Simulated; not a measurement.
# NaB3Te: one candidate structure, part 2 of 2

Aim: relax NaB3Te from this start, KCrF3 type (I4/mcm, No. 140), and see where it ends.

DFT PBE, scalar-relativistic, plane waves, PAW. Earlier steps stand in the parts before.

**4. Relaxing cell and atoms**

The input, input.yaml:

```yaml
crystal:
  lattice:
    - [4.5690217528, 0.0, 0.0]
    - [0.0, 4.5690217528, 0.0]
    - [0.0, 0.0, 4.5690217528]
  atoms:
    - { symbol: Na, position: [0.0, 0.0, 0.0] }
    - { symbol: B, position: [0.5, 0.5, 0.0] }
    - { symbol: B, position: [0.5, 0.0, 0.5] }
    - { symbol: B, position: [0.0, 0.5, 0.5] }
    - { symbol: Te, position: [0.5, 0.5, 0.5] }
basis:
  ecutwfc: 420
kpoints:
  mp_grid: { grid: [8, 8, 8] }
hamiltonian:
  xc: pbe
scf:
  occupations: { method: gaussian, width: 0.1 }
output:
  forces: true
  stress: true
  eigenvalues: true
relax:
  adjacent_minimum: "off"
  f_tol: 0.01
  max_steps: 80
  cell: { stress_tol: 0.05 }
```

The run is started by

```console
> dft run input.yaml --threads 1 --pin off --max-ram 2560MiB --backend cpu --events-out ev --progress --plain --runs-dir out
```

Log (excerpt; [...] marks lines left out):

```text
Warning: RAYON_NUM_THREADS=1 ignored (pool sized by the plan → 1); use --threads N
[...]
Pseudopotentials: kind: paw
Pseudopotential: Na, paw, valence charge 9, recommended cutoff 420 eV (normal), Na.paw
Pseudopotential: B, paw, valence charge 3, recommended cutoff 420 eV (normal), B.paw
Pseudopotential: Te, paw, valence charge 16, recommended cutoff 420 eV (normal), Te.paw
Functional definition: PBE
[...]
Crystal: 5 atoms, lattice volume = 95.383 Å³
Basis set: ecut = 420 eV, 1863 PW (Γ), exchange–correlation on 64×64×64 points (8 copies of the dense FFT grid, shifted against one another)
Bands: 22, of which v1, the nominal top of the filled ones, is band 17 counted from 1 (16 counted from 0)
Symmetry: 48 space group operations
Space group: Pm-3m (ITA 221), of the structure as read, at distance tolerance 4.6e-5 Å
k-points: 35 of 512
[...]
--- Stress (GPa, compression-positive) ---
       -0.012800       0.000000      -0.000000
        0.000000      -0.012800      -0.000000
       -0.000000      -0.000000      -0.012800
  P = ⅓ Tr σ = -0.0128 GPa (-0.128 kbar)
--- Band table (eV; the first three rows and the last of 35) ---
[... band rows left out ...]
[...]
--- Relaxed structure (2 steps of the walk, 2 accepted, 1 SCFs on fresh bases) ---
  F+E_penalty+E_count = -8924.14286011 eV   max|allowed force component| = 2.215e-30 eV/Å   (the final SCF, on the basis selected at the relaxed cell)
  cell:  # Å, volume = 95.8960 Å³
    - [4.577202874635389, 1.6049416203226964e-34, -6.419766481290786e-35]
    - [4.81482486096809e-35, 4.577202874635389, 0.0]
    - [-6.419766481290786e-35, 0.0, 4.577202874635389]
  atoms:
    - { symbol: Na, position: [2.1075955079519836e-36, -6.696006561722447e-37, -5.268988769879959e-37] }
    - { symbol: B, position: [0.5, 0.5, 2.195411987450104e-38] }
    - { symbol: B, position: [0.5, 2.085641388077465e-37, 0.5] }
    - { symbol: B, position: [-1.8441460694579845e-36, 0.5, 0.5] }
    - { symbol: Te, position: [0.5, 0.5, 0.5] }
```

It took 11 s on 1 thread of Arm Neoverse V2, shared host; peak memory 0.37 GiB.

The steps of the relaxation:

```
step  E - E(step 1) (eV/cell)  largest force component (eV/Å)  pressure (GPa)  volume (Å³)
   1                   0.0000                          0.0000            0.29        95.38
   2                  -0.0002                          0.0000           -0.01        95.90
   3                  -0.0004                          0.0000           -0.01        95.90
```

Step 1 is the start. Step 3 repeats the geometry before it on a plane-wave basis chosen anew for that cell, so its energy need not be comparable with the rows above.

|  | before | after | change |
| --- | --- | --- | --- |
| a (Å) | 4.569 | 4.577 | +0.2 % |
| b (Å) | 4.569 | 4.577 | +0.2 % |
| c (Å) | 4.569 | 4.577 | +0.2 % |
| volume (Å³/atom) | 19.08 | 19.18 | +0.5 % |
| shortest distance (Å) | 2.285 | 2.289 | +0.2 % |
| space group (0.01 Å) | Pm-3m | Pm-3m | same |

The run keeps the 48 symmetry operations of the start, so it could not have lowered the symmetry.

**5. Changed: xc_grid 4, chi_scale 0.1**

The input, input.yaml:

```yaml
crystal:
  lattice:
    - [4.5772028746, 0.0, 0.0]
    - [0.0, 4.5772028746, 0.0]
    - [0.0, 0.0, 4.5772028746]
  atoms:
    - { symbol: Na, position: [0.0, 0.0, 0.0] }
    - { symbol: B, position: [0.5, 0.5, 0.0] }
    - { symbol: B, position: [0.5, 0.0, 0.5] }
    - { symbol: B, position: [0.0, 0.5, 0.5] }
    - { symbol: Te, position: [0.5, 0.5, 0.5] }
basis:
  ecutwfc: 420
  xc_grid: 4
kpoints:
  mp_grid: { grid: [8, 8, 8] }
hamiltonian:
  xc: pbe
scf:
  occupations: { method: gaussian, width: 0.1 }
  initial_density: { chi_scale: 0.1 }
output:
  forces: true
  eigenvalues: true
  stress: true
```

The run is started by

```console
> dft run input.yaml --threads 1 --pin off --max-ram 2560MiB --backend cpu --events-out ev --progress --plain --runs-dir out
```

Log (excerpt; [...] marks lines left out):

```text
Warning: RAYON_NUM_THREADS=1 ignored (pool sized by the plan → 1); use --threads N
[...]
[... 5 set-up lines as earlier in the session ...]
[...]
Crystal: 5 atoms, lattice volume = 95.896 Å³
Basis set: ecut = 420 eV, 1863 PW (Γ), exchange–correlation on 128×128×128 points (64 copies of the dense FFT grid, shifted against one another)
Bands: 22, of which v1, the nominal top of the filled ones, is band 17 counted from 1 (16 counted from 0)
[... 2 set-up lines as earlier in the session ...]
k-points: 35 of 512
[...]
SCF iter   1: F=—  HF=-8925.348197 eV  |F-HF|=—  |Δ(HF+E_count)|=         —  Δρ=4.67e-2  dr2=3.11e0  ethr=3.10e-3  ⟨swp⟩=6.9  Hψ=4003  notcnv=0
[...]
SCF iter   9: F=-8924.142867 eV  HF=-8924.142867 eV  |F-HF|=1.51e-8  |Δ(HF+E_count)|=   2.09e-7  Δρ=3.32e-6  dr2=1.11e-8  ethr=2.94e-10  ⟨swp⟩=7.5  Hψ=3391  notcnv=0
[...]
SCF converged after 9 iterations
Free energy (F): -8924.142867 eV
[...]
E sigma→0 (E₀):  -8924.135007 eV
Entropy (-TS):   -0.015720 eV (-3.144 meV/atom)
Fermi energy:    5.646349 eV
[...]
--- Forces (eV/Å), atoms counted from 1 ---
  atom   1  Na    -0.00000000     0.00000000     0.00000000
  atom   2  B      0.00000000     0.00000000     0.00000000
  atom   3  B      0.00000000    -0.00000000     0.00000000
  atom   4  B      0.00000000     0.00000000     0.00000000
  atom   5  Te     0.00000000     0.00000000     0.00000000
[...]
--- Stress (GPa, compression-positive) ---
       -0.012925       0.000000       0.000000
        0.000000      -0.012925       0.000000
        0.000000       0.000000      -0.012925
  P = ⅓ Tr σ = -0.0129 GPa (-0.129 kbar)
--- Band table (eV; the first three rows and the last of 35) ---
[... band rows left out ...]
[...]
```

Run time: 4.1 s. Hardware: 1 thread of Arm Neoverse V2, shared host; peak memory 0.43 GiB.

```csv
run,ending,energy change,pressure (GPa),gap (eV),force (eV/Å),cycles,time
step 4,converged,0,0.0,0.00,0.00,-,11 s
variant,converged,0.0 meV/atom,0.0,0.00,0.00,9,4.1 s
```

Changing the numerical grids and start leaves the energy as it was (0.0 meV/atom).

**6. Results**

This closing draws on all 2 parts. Changes of volume or cell count from the first structure of part 1.

Formation energies count from the elements, computed with the same settings in runs not shown here.

```
                          quantity                                                                      value
                              cell  a = 4.577 Å, b = 4.577 Å, c = 4.577 Å, α = 90.00°, β = 90.00°, γ = 90.00°
                       space group                                                            Pm-3m (No. 221)
                            volume                                                              19.18 Å³/atom
                   gap on the mesh                                                               none (metal)
formation energy from the elements                                                             +1.996 eV/atom
```

In words: The structure ended in another space group than at the start: I4/mcm to Pm-3m. The formation energy of +2.00 eV/atom is positive, so the elements lie lower than this structure; another structure of the compound can lie lower. The runs treat Te without spin-orbit coupling.
